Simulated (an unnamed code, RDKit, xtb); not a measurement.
# C2H10FNSi2: which of the isomers drawn lies lowest?

A sample of isomers of C2H10FNSi2 is drawn. Aim: find which of them has the lowest free energy at 298.15 K, then its properties. The sample is small against all isomers, and the most stable one of this formula need not be in it.

The funnel: GFN2-xTB relaxations, single points with a density functional, relaxations at PBE-D3(BJ)/def2-SVP, harmonic vibrations (at GFN2-xTB), and a last energy at a higher level. All values are calculated.

**1. Candidates**

Isomers were taken from a list of plausible structures; this is a sample, not all of them. That gives 14 candidates.

```csv
label,SMILES,spin
c281,CCN([SiH3])[SiH2]F,singlet
c297,C[SiH2]C[Si@H](N)F,singlet
c396,CN([SiH3])[Si@H](C)F,singlet
c436,C[C@@H]([SiH3])N[SiH2]F,singlet
c441,CN[Si@H]([SiH3])CF,singlet
c449,N[SiH2][C@H](F)C[SiH3],singlet
c547,CN[C@@H]([SiH3])[SiH2]F,singlet
c554,C[Si@H](CF)[SiH2]N,singlet
c636,N[Si@H]([SiH3])CCF,singlet
c693,CN[Si@H](C)[SiH2]F,singlet
c739,N[SiH2]C[SiH2]CF,singlet
c744,CCN[SiH2][SiH2]F,singlet
c831,CN(C)[Si@H](F)[SiH3],singlet
c935,C[SiH2]NC[SiH2]F,singlet
```

Candidates are built by distance geometry, with a force field where one applies, in up to four conformers (letters a to d).

**2. First filter: tight binding**

All 55 starts are relaxed the same way. One of them, c441c (taken from a list of plausible isomers, embedded by distance geometry and MMFF94), in full:

Contents of start.xyz:

```xyz
16
c441c
C     -0.824598    -3.066702    -1.087747
C      0.430623    -0.483944     0.970300
F      0.558875     0.854359     1.309527
N      0.389757    -2.295187    -1.367330
Si     0.624908    -0.719055    -0.835719
Si     2.759551     0.106631    -1.421545
H     -1.711859    -2.645513    -1.599504
H     -1.036662    -3.140663    -0.067437
H     -0.713351    -4.124409    -1.472731
H      0.604758    -2.411093    -2.336948
H     -0.415553     0.070155    -1.590454
H      3.764952    -0.615032    -0.667197
H      2.850094     1.586154    -1.159035
H      3.012524    -0.141663    -2.894581
H      1.208225    -1.006566     1.512177
H     -0.575806    -0.787930     1.329983
```

The run is started by

```sh
xtb start.xyz --gfn 2 --opt
```

The program printed (excerpt; [...] marks lines left out):

```text
* xtb version 6.7.1
[...]
          :  # basis functions                  46          :
[...]
          :  # electrons                        38          :
[...]
          :  Hamiltonian                  GFN2-xTB          :
[...]
          :  net charge                          0          :
          :  unpaired electrons                  0          :
[...]
   *** convergence criteria satisfied after 13 iterations ***
[...]
   *** GEOMETRY OPTIMIZATION CONVERGED AFTER 19 ITERATIONS ***
[...]
   *** convergence criteria satisfied after 3 iterations ***
[...]
         ::                     SUMMARY                     ::
         :::::::::::::::::::::::::::::::::::::::::::::::::::::
         :: total energy             -20.487511312409 Eh    ::
         :: gradient norm              0.000858864770 Eh/a0 ::
         :: HOMO-LUMO gap              4.456490122858 eV    ::
         ::.................................................::
         :: SCC energy               -20.676558758461 Eh    ::
         :: -> isotropic ES            0.042943066342 Eh    ::
         :: -> anisotropic ES          0.003445771709 Eh    ::
         :: -> anisotropic XC          0.002458821996 Eh    ::
         :: -> dispersion             -0.010669771816 Eh    ::
         :: repulsion energy           0.189047446052 Eh    ::
         :: add. restraining           0.000000000000 Eh    ::
         :: total charge               0.000000000000 e     ::
         :::::::::::::::::::::::::::::::::::::::::::::::::::::
[...]
        19        2.0000           -0.3685309             -10.0282 (HOMO)
        20                         -0.2047579              -5.5717 (LUMO)
[...]
     #   Z          covCN         q      C6AA      α(0)
     1   6          3.705    -0.026    21.195     6.582
     2   6          3.501    -0.003    22.246     6.996
     3   9          0.790    -0.288    12.183     4.123
     4   7          2.588    -0.338    28.719     7.959
     5  14          3.581     0.410   100.670    19.289
     6  14          3.698     0.370   100.441    19.195
     7   1          0.924     0.026     2.647     2.544
     8   1          0.925     0.034     2.533     2.489
     9   1          0.924     0.040     2.451     2.448
    10   1          0.861     0.140     1.473     1.901
    11   1          0.912    -0.081     4.939     3.476
    12   1          0.918    -0.095     5.407     3.637
    13   1          0.919    -0.113     6.031     3.841
    14   1          0.917    -0.124     6.492     3.985
[...]
     #   Z sym  total        # sym  WBO       # sym  WBO       # sym  WBO
 ---------------------------------------------------------------------------
     1   6      3.982 --     4      1.033     8      0.991     9      0.982
                             7      0.981
     2   6      3.837 --    16      0.987    15      0.986     3      0.937
                             5      0.829
     3   9      0.973 --     2      0.937
     4   7      3.253 --     5      1.140     1      1.033    10      0.967
     5  14      3.762 --     4      1.140    11      0.878     2      0.829
                             6      0.814
     6  14      3.628 --    13      0.907    14      0.901    12      0.900
                             5      0.814
     7   1      0.999 --     1      0.981
     8   1      0.999 --     1      0.991
     9   1      0.998 --     1      0.982
[...]
molecular dipole:
                 x           y           z       tot (Debye)
 q only:       -0.175      -0.743      -0.987
   full:       -0.511      -0.976      -0.747       3.383
molecular quadrupole (traceless):
[...]
          | TOTAL ENERGY              -20.487511312409 Eh   |
          | GRADIENT NORM               0.000858864770 Eh/α |
          | HOMO-LUMO GAP               4.456490122858 eV   |
           -------------------------------------------------
[...]
```

**3. The minima found**

55 of the 55 relaxations converged; 2 ended on a minimum already found. 53 distinct structures remain, the lowest 22 here:

```csv
label,start,SMILES after,spin,energy (kcal/mol)
c281d,drawn,CCN([SiH3])[SiH2]F,singlet,0.0
c281c,drawn,CCN([SiH3])[SiH2]F,singlet,0.5
c281a,drawn,CCN([SiH3])[SiH2]F,singlet,0.7
c396a,drawn,CN([SiH3])[Si@H](C)F,singlet,10.2
c396c,drawn,CN([SiH3])[Si@H](C)F,singlet,10.4
c396d,drawn,CN([SiH3])[Si@H](C)F,singlet,10.4
c396b,drawn,CN([SiH3])[Si@H](C)F,singlet,10.9
c436b,drawn,C[C@@H]([SiH3])N[SiH2]F,singlet,21.4
c436a,drawn,C[C@@H]([SiH3])N[SiH2]F,singlet,21.9
c436c,drawn,C[C@@H]([SiH3])N[SiH2]F,singlet,22.2
c436d,drawn,C[C@@H]([SiH3])N[SiH2]F,singlet,24.1
c744c,drawn,CCN[SiH2][SiH2]F,singlet,26.2
c744a,drawn,CCN[SiH2][SiH2]F,singlet,27.2
c744d,drawn,CCN[SiH2][SiH2]F,singlet,28.5
c831a,drawn,CN(C)[Si@H](F)[SiH3],singlet,29.0
c744b,drawn,CCN[SiH2][SiH2]F,singlet,29.1
c831c,drawn,CN(C)[Si@H](F)[SiH3],singlet,30.1
c935d,drawn,C[SiH2]NC[SiH2]F,singlet,30.4
c935c,drawn,C[SiH2]NC[SiH2]F,singlet,30.9
c935a,drawn,C[SiH2]NC[SiH2]F,singlet,31.2
c935b,drawn,C[SiH2]NC[SiH2]F,singlet,32.0
c297b,drawn,C[SiH2]C[Si@H](N)F,singlet,34.9
```

**4. Screening with a density functional**

A choice of the minima (the low ones first, few conformers of a pattern, up to a cap) and the lowest that fell apart get a single point at r2SCAN-D4/def2-SVP on the tight-binding geometry, and one at HF/STO-3G for comparison. The lowest singlets are also tried as triplets at the same geometry (label ending in t). Within 30 kcal/mol but not screened, among others: c281a, c396d, c396b, c436c, c436d, c744d, c744b. The first, c281d:

Contents of input.yaml:

```yaml
crystal:
  periodic: [false, false, false]
  atoms:
    - {symbol: C, position_ang: [-0.173033, -0.946389, -1.865304]}
    - {symbol: C, position_ang: [-0.443431, -1.728115, -0.584388]}
    - {symbol: F, position_ang: [1.084074, -0.147660, 2.752850]}
    - {symbol: "N", position_ang: [-0.336423, -0.912233, 0.611435]}
    - {symbol: Si, position_ang: [-1.725837, 0.046407, 1.054592]}
    - {symbol: Si, position_ang: [1.248231, -0.651445, 1.236967]}
    - {symbol: H, position_ang: [-0.883103, -0.128776, -1.960756]}
    - {symbol: H, position_ang: [0.832499, -0.533126, -1.845770]}
    - {symbol: H, position_ang: [-0.269096, -1.598380, -2.730491]}
    - {symbol: H, position_ang: [-1.450097, -2.152845, -0.629469]}
    - {symbol: H, position_ang: [0.268045, -2.556147, -0.514044]}
    - {symbol: H, position_ang: [-1.850972, 1.239064, 0.201374]}
    - {symbol: H, position_ang: [-1.566586, 0.428496, 2.448277]}
    - {symbol: H, position_ang: [-2.881696, -0.829686, 0.842307]}
    - {symbol: H, position_ang: [2.004346, 0.419117, 0.596243]}
    - {symbol: H, position_ang: [1.942468, -1.928417, 1.304682]}
basis:
  gaussian:
    orbitals: def2-SVP
hamiltonian:
  xc: {name: r2SCAN}
  dispersion: d4
scf:
  lower_state_search: "off"
```

The run is started by

```sh
dft run input.yaml --threads 4 --pin off --max-ram 7830MiB --events-out events.jsonl --progress --plain --runs-dir runs
```

The program printed (excerpt; [...] marks lines left out):

```text
Warning: RAYON_NUM_THREADS=4 ignored (pool sized by the plan → 4); use --threads N
Functional definition: r2SCAN
  name "r2SCAN"
[...]
1608 factors; their error is unknown
[...]
mean field -22186.83111928 eV, -815.3510048592 hartree, gradient 3.6e-6 eV, S^2 0.000000; 0 other end points of the search recorded, 0 dependent functions left out
reference -22186.83113139 eV, -815.3510053043 hartree; 33, 33 occupied and 109, 109 virtual orbitals, 1608 factors
Total energy: -22186.93659158 eV, -815.3548808949 hartree
Checks for a lower state left out: stability, starts, cluster_reference, orbital_swaps, neighbouring_geometries, increment
```

Run time: 1.6 s. Hardware: 4 threads of Arm Neoverse V2, shared host; peak memory 0.19 GiB.

Relative energies in kcal/mol, each column from its lowest structure that stays in one piece:

```csv
label,SMILES,spin,GFN2-xTB,HF/STO-3G,r2SCAN-D4/def2-SVP
c396c,CN([SiH3])[Si@H](C)F,singlet,10.4,0.0,0.0
c396a,CN([SiH3])[Si@H](C)F,singlet,10.2,0.7,2.5
c281c,CCN([SiH3])[SiH2]F,singlet,0.5,12.1,12.8
c281d,CCN([SiH3])[SiH2]F,singlet,0.0,12.0,13.2
c436b,C[C@@H]([SiH3])N[SiH2]F,singlet,21.4,25.9,28.5
c436a,C[C@@H]([SiH3])N[SiH2]F,singlet,21.9,27.6,28.6
c831a,CN(C)[Si@H](F)[SiH3],singlet,29.0,23.4,31.3
c744a,CCN[SiH2][SiH2]F,singlet,27.2,26.6,32.8
c744c,CCN[SiH2][SiH2]F,singlet,26.2,26.8,33.3
c396ct,CN([SiH3])[Si@H](C)F,triplet,–,–,138.6
c281ct,CCN([SiH3])[SiH2]F,triplet,–,–,139.1
```

Measured from c396c, GFN2-xTB misplaces c281d by 24 kcal/mol against r2SCAN-D4/def2-SVP, so minima dropped on its energies alone could hide the lowest isomer.

**5. Relaxing the best candidates**

3 candidates are relaxed at PBE-D3(BJ)/def2-SVP (chosen among the lowest in one piece, one conformer a pattern). The first, c396c:

Contents of input.yaml:

```yaml
crystal:
  periodic: [false, false, false]
  atoms:
    - {symbol: C, position_ang: [1.832195, 1.013172, -2.038904]}
    - {symbol: C, position_ang: [-1.204620, -0.059672, 0.864918]}
    - {symbol: F, position_ang: [-1.260376, 0.607436, -1.879821]}
    - {symbol: "N", position_ang: [1.239364, 0.413344, -0.855081]}
    - {symbol: Si, position_ang: [2.117128, -0.913146, -0.152949]}
    - {symbol: Si, position_ang: [-0.390252, 0.892347, -0.538515]}
    - {symbol: H, position_ang: [1.519030, 0.489201, -2.944680]}
    - {symbol: H, position_ang: [2.918287, 0.975090, -1.977374]}
    - {symbol: H, position_ang: [1.525447, 2.054372, -2.129651]}
    - {symbol: H, position_ang: [3.512926, -0.472865, -0.057026]}
    - {symbol: H, position_ang: [1.543693, -1.157240, 1.165886]}
    - {symbol: H, position_ang: [2.043026, -2.118551, -0.991472]}
    - {symbol: H, position_ang: [-0.450087, 2.345175, -0.410277]}
    - {symbol: H, position_ang: [-0.718676, 0.134995, 1.813895]}
    - {symbol: H, position_ang: [-1.184925, -1.130762, 0.691004]}
    - {symbol: H, position_ang: [-2.243015, 0.242620, 0.956560]}
basis:
  gaussian:
    orbitals: def2-SVP
hamiltonian:
  xc: pbe
  dispersion: d3bj
scf:
  lower_state_search: off
relax:
  f_tol: 0.006
```

The run is started by

```sh
dft run input.yaml --threads 4 --pin off --max-ram 7830MiB --events-out events.jsonl --progress --plain --runs-dir runs
```

The program printed:

```text
Warning: RAYON_NUM_THREADS=4 ignored (pool sized by the plan → 4); use --threads N
The last accepted step is kept in runs//last_step.txt (removed where the run ends without a failure and the disk answers)
Functional definition: PBE
  name "PBE"
  parameter kappa = 0.804
  parameter beta = 0.06672455060314922
  exchange = pbe_x(kappa = kappa, mu = beta*pi^2/3)
  correlation = pbe_c(beta = beta)
these checks for a lower state are left out or cut short: stability, starts, cluster_reference, orbital_swaps, neighbouring_geometries, increment
1608 factors; their error is unknown
mean field evaluation 1: about -22161.1464 eV, gradient 8.1e1 eV
mean field evaluation 2: about -22128.0751 eV, gradient 1.4e2 eV
mean field evaluation 4: about -22175.9449 eV, gradient 9.9e0 eV
mean field evaluation 8: about -22176.1531 eV, gradient 1.4e-1 eV
mean field evaluation 16: about -22176.0482 eV, gradient 4.8e-4 eV
mean field -22176.04823288 eV, -814.9547410930 hartree, gradient 9.8e-6 eV, S^2 0.000000; 0 other end points of the search recorded, 0 dependent functions left out
the calculation of the forces begins
reference -22176.04827496 eV, -814.9547426393 hartree; 33, 33 occupied and 109, 109 virtual orbitals, 1608 factors
relax step   1: F+E_penalty+E_count = -22176.45005401 eV  Δ(F+E_penalty+E_count) = +0.000e0 eV  max|allowed force component| = 7.871e-1 eV/Å  Δτ_max = 0.0000 Å  (19 SCF iters, accepted)
these checks for a lower state are left out or cut short: stability, starts, cluster_reference, orbital_swaps, neighbouring_geometries, increment
1608 factors; their error is unknown
mean field -22176.21352902 eV, -814.9608156139 hartree, gradient 1.6e-6 eV, S^2 0.000000; 0 other end points of the search recorded, 0 dependent functions left out
the calculation of the forces begins
reference -22176.21357147 eV, -814.9608171742 hartree; 33, 33 occupied and 109, 109 virtual orbitals, 1608 factors
relax step   2: F+E_penalty+E_count = -22176.61133498 eV  Δ(F+E_penalty+E_count) = -1.613e-1 eV  max|allowed force component| = 4.737e-1 eV/Å  Δτ_max = 0.0729 Å  (19 SCF iters, accepted)
these checks for a lower state are left out or cut short: stability, starts, cluster_reference, orbital_swaps, neighbouring_geometries, increment
1608 factors; their error is unknown
mean field evaluation 32: about -22176.3399 eV, gradient 2.1e-2 eV
mean field -22176.23361591 eV, -814.9615537938 hartree, gradient 1.6e-6 eV, S^2 0.000000; 0 other end points of the search recorded, 0 dependent functions left out
the calculation of the forces begins
reference -22176.23365855 eV, -814.9615553607 hartree; 33, 33 occupied and 109, 109 virtual orbitals, 1608 factors
relax step   3: F+E_penalty+E_count = -22176.62968360 eV  Δ(F+E_penalty+E_count) = -1.835e-2 eV  max|allowed force component| = 1.552e-1 eV/Å  Δτ_max = 0.0568 Å  (20 SCF iters, accepted)
[... from here on, the SCF cycles and remarks between the steps are left out ...]
relax step   4: F+E_penalty+E_count = -22176.63382018 eV  Δ(F+E_penalty+E_count) = -4.137e-3 eV  max|allowed force component| = 9.003e-2 eV/Å  Δτ_max = 0.0746 Å  (20 SCF iters, accepted)
relax step   5: F+E_penalty+E_count = -22176.63828341 eV  Δ(F+E_penalty+E_count) = -4.463e-3 eV  max|allowed force component| = 9.569e-2 eV/Å  Δτ_max = 0.1096 Å  (20 SCF iters, accepted)
relax step   6: F+E_penalty+E_count = -22176.64067604 eV  Δ(F+E_penalty+E_count) = -2.393e-3 eV  max|allowed force component| = 1.495e-1 eV/Å  Δτ_max = 0.0818 Å  (20 SCF iters, accepted)
relax step   7: F+E_penalty+E_count = -22176.64287799 eV  Δ(F+E_penalty+E_count) = -2.202e-3 eV  max|allowed force component| = 1.386e-1 eV/Å  Δτ_max = 0.0897 Å  (20 SCF iters, accepted)
relax step   8: F+E_penalty+E_count = -22176.64499469 eV  Δ(F+E_penalty+E_count) = -2.117e-3 eV  max|allowed force component| = 7.426e-2 eV/Å  Δτ_max = 0.0695 Å  (20 SCF iters, accepted)
relax step   9: F+E_penalty+E_count = -22176.64644487 eV  Δ(F+E_penalty+E_count) = -1.450e-3 eV  max|allowed force component| = 6.878e-2 eV/Å  Δτ_max = 0.1008 Å  (20 SCF iters, accepted)
relax step  10: F+E_penalty+E_count = -22176.64692176 eV  Δ(F+E_penalty+E_count) = -4.769e-4 eV  max|allowed force component| = 5.161e-2 eV/Å  Δτ_max = 0.0721 Å  (20 SCF iters, accepted)
relax step  11: F+E_penalty+E_count = -22176.64728705 eV  Δ(F+E_penalty+E_count) = -3.653e-4 eV  max|allowed force component| = 3.818e-2 eV/Å  Δτ_max = 0.0239 Å  (21 SCF iters, accepted)
relax step  12: F+E_penalty+E_count = -22176.64753544 eV  Δ(F+E_penalty+E_count) = -2.484e-4 eV  max|allowed force component| = 1.051e-2 eV/Å  Δτ_max = 0.0254 Å  (21 SCF iters, accepted)
relax step  13: F+E_penalty+E_count = -22176.64758386 eV  Δ(F+E_penalty+E_count) = -4.842e-5 eV  max|allowed force component| = 9.239e-3 eV/Å  Δτ_max = 0.0210 Å  (21 SCF iters, accepted)
these checks for a lower state are left out or cut short: stability, starts, cluster_reference, orbital_swaps, neighbouring_geometries, increment
1608 factors; their error is unknown
mean field -22176.25322969 eV, -814.9622745866 hartree, gradient 1.7e-6 eV, S^2 0.000000; 0 other end points of the search recorded, 0 dependent functions left out
the calculation of the forces begins
reference -22176.25327237 eV, -814.9622761551 hartree; 33, 33 occupied and 109, 109 virtual orbitals, 1608 factors
relax step  14: F+E_penalty+E_count = -22176.64760561 eV  Δ(F+E_penalty+E_count) = -2.175e-5 eV  max|allowed force component| = 3.444e-3 eV/Å  Δτ_max = 0.0142 Å  (22 SCF iters, accepted)
Total energy: -22176.64764829 eV, -814.9767692031 hartree
Atom 0 at     1.891516     1.108386    -1.978196 Å, force    -0.001191     0.000440     0.001312 eV/Å
Atom 1 at    -1.118025     0.123787     1.005530 Å, force    -0.000682     0.000678     0.000294 eV/Å
Atom 2 at    -1.471796     0.140669    -1.805831 Å, force    -0.000705    -0.000469    -0.001411 eV/Å
Atom 3 at     1.178403     0.354948    -0.935090 Å, force    -0.000767     0.001323    -0.000316 eV/Å
Atom 4 at     2.038308    -1.044802    -0.297982 Å, force    -0.000764     0.000422     0.000399 eV/Å
Atom 5 at    -0.490162     0.762978    -0.634278 Å, force     0.003444    -0.001592     0.001071 eV/Å
Atom 6 at     1.924091     0.569198    -2.951938 Å, force     0.000836     0.000004    -0.001068 eV/Å
Atom 7 at     2.940714     1.319718    -1.674316 Å, force     0.000295     0.000242    -0.000458 eV/Å
Atom 8 at     1.400999     2.088255    -2.157002 Å, force     0.000756     0.000153    -0.000424 eV/Å
Atom 9 at     3.364752    -0.603755     0.266932 Å, force    -0.001150     0.000022     0.000095 eV/Å
Atom 10 at     1.208539    -1.679114     0.778613 Å, force     0.001037    -0.000362     0.000110 eV/Å
Atom 11 at     2.325704    -2.065516    -1.371033 Å, force    -0.000649    -0.000281    -0.000395 eV/Å
Atom 12 at    -0.605030     2.252974    -0.773809 Å, force     0.000163    -0.000006    -0.000764 eV/Å
Atom 13 at    -0.483634     0.469166     1.846066 Å, force     0.000748     0.000610     0.001038 eV/Å
Atom 14 at    -1.157668    -0.983040     1.028615 Å, force    -0.000297    -0.001283    -0.000346 eV/Å
Atom 15 at    -2.147566     0.501664     1.170231 Å, force    -0.001073     0.000099     0.000862 eV/Å
Dipole moment:     0.195339     0.098564     0.200028 e Å
Checks for a lower state left out: stability, starts, cluster_reference, orbital_swaps, neighbouring_geometries, increment
```

Wall time 16 s (4 threads of Arm Neoverse V2, shared host); peak memory 0.19 GiB.

Energy change by step (eV): 0.0000, -0.1613, -0.1796, -0.1838, -0.1882, -0.1906, -0.1928, -0.1949, -0.1964, -0.1969, -0.1972, -0.1975, -0.1975, -0.1976.

After the run. Bond lengths: C1–N4 1.471 Å, N4–Si5 1.762 Å, C2–Si6 1.869 Å, F3–Si6 1.650 Å, N4–Si6 1.744 Å, C1–H7 1.114 Å, C1–H8 1.113 Å, C1–H9 1.110 Å, Si5–H10 1.508 Å, Si5–H11 1.500 Å, Si5–H12 1.509 Å, Si6–H13 1.501 Å, C2–H14 1.108 Å, C2–H15 1.108 Å, C2–H16 1.109 Å. Some angles: C1–N4–Si5 115.3°, C1–N4–Si6 117.8°, Si5–N4–Si6 126.2°, C2–Si6–F3 107.1°, C2–Si6–N4 113.1°, F3–Si6–N4 111.0°, N4–C1–H7 112.7°, N4–C1–H8 111.1°, N4–C1–H9 110.6°, N4–Si5–H10 109.4°.

**6. Ranking at PBE-D3(BJ)/def2-SVP**

```csv
label,spin,r2SCAN-D4/def2-SVP (kcal/mol),"PBE-D3(BJ)/def2-SVP, relaxed (kcal/mol)",time
c396c,singlet,0.0,0.0,16 s
c281c,singlet,12.8,9.2,20 s
c436b,singlet,28.5,21.6,25 s
```

c396c: Bond lengths: C1–N4 1.471 Å, N4–Si5 1.762 Å, C2–Si6 1.869 Å, F3–Si6 1.650 Å, N4–Si6 1.744 Å, C1–H7 1.114 Å, C1–H8 1.113 Å, C1–H9 1.110 Å, Si5–H10 1.508 Å, Si5–H11 1.500 Å, Si5–H12 1.509 Å, Si6–H13 1.501 Å, C2–H14 1.108 Å, C2–H15 1.108 Å, C2–H16 1.109 Å. Some angles: C1–N4–Si5 115.3°, C1–N4–Si6 117.8°, Si5–N4–Si6 126.2°, C2–Si6–F3 107.1°, C2–Si6–N4 113.1°, F3–Si6–N4 111.0°, N4–C1–H7 112.7°, N4–C1–H8 111.1°, N4–C1–H9 110.6°, N4–Si5–H10 109.4°.

c281c: Bond lengths: C1–C2 1.528 Å, C2–N4 1.481 Å, N4–Si5 1.765 Å, F3–Si6 1.645 Å, N4–Si6 1.737 Å, C1–H7 1.109 Å, C1–H8 1.109 Å, C1–H9 1.109 Å, C2–H10 1.112 Å, C2–H11 1.114 Å, Si5–H12 1.507 Å, Si5–H13 1.500 Å, Si5–H14 1.507 Å, Si6–H15 1.495 Å, Si6–H16 1.500 Å. Some angles: C1–C2–N4 113.2°, C2–N4–Si5 117.9°, C2–N4–Si6 118.3°, Si5–N4–Si6 123.7°, F3–Si6–N4 112.1°, C1–C2–H10 109.7°, C1–C2–H11 110.0°, N4–C2–H10 109.2°, N4–C2–H11 109.3°, C2–C1–H7 110.9°.

c436b: Bond lengths: C1–C2 1.532 Å, C2–N4 1.470 Å, C2–Si5 1.923 Å, F3–Si6 1.647 Å, N4–Si6 1.725 Å, C1–H7 1.110 Å, C1–H8 1.111 Å, C1–H9 1.109 Å, C2–H10 1.114 Å, Si5–H11 1.508 Å, Si5–H12 1.503 Å, Si5–H13 1.509 Å, N4–H14 1.025 Å, Si6–H15 1.498 Å, Si6–H16 1.497 Å. Some angles: C1–C2–N4 111.7°, C1–C2–Si5 113.5°, N4–C2–Si5 109.3°, C2–N4–Si6 125.9°, F3–Si6–N4 114.1°, C1–C2–H10 108.5°, N4–C2–H10 107.0°, Si5–C2–H10 106.4°, C2–C1–H7 110.5°, C2–C1–H8 111.1°.

[end of part 1 of 2]
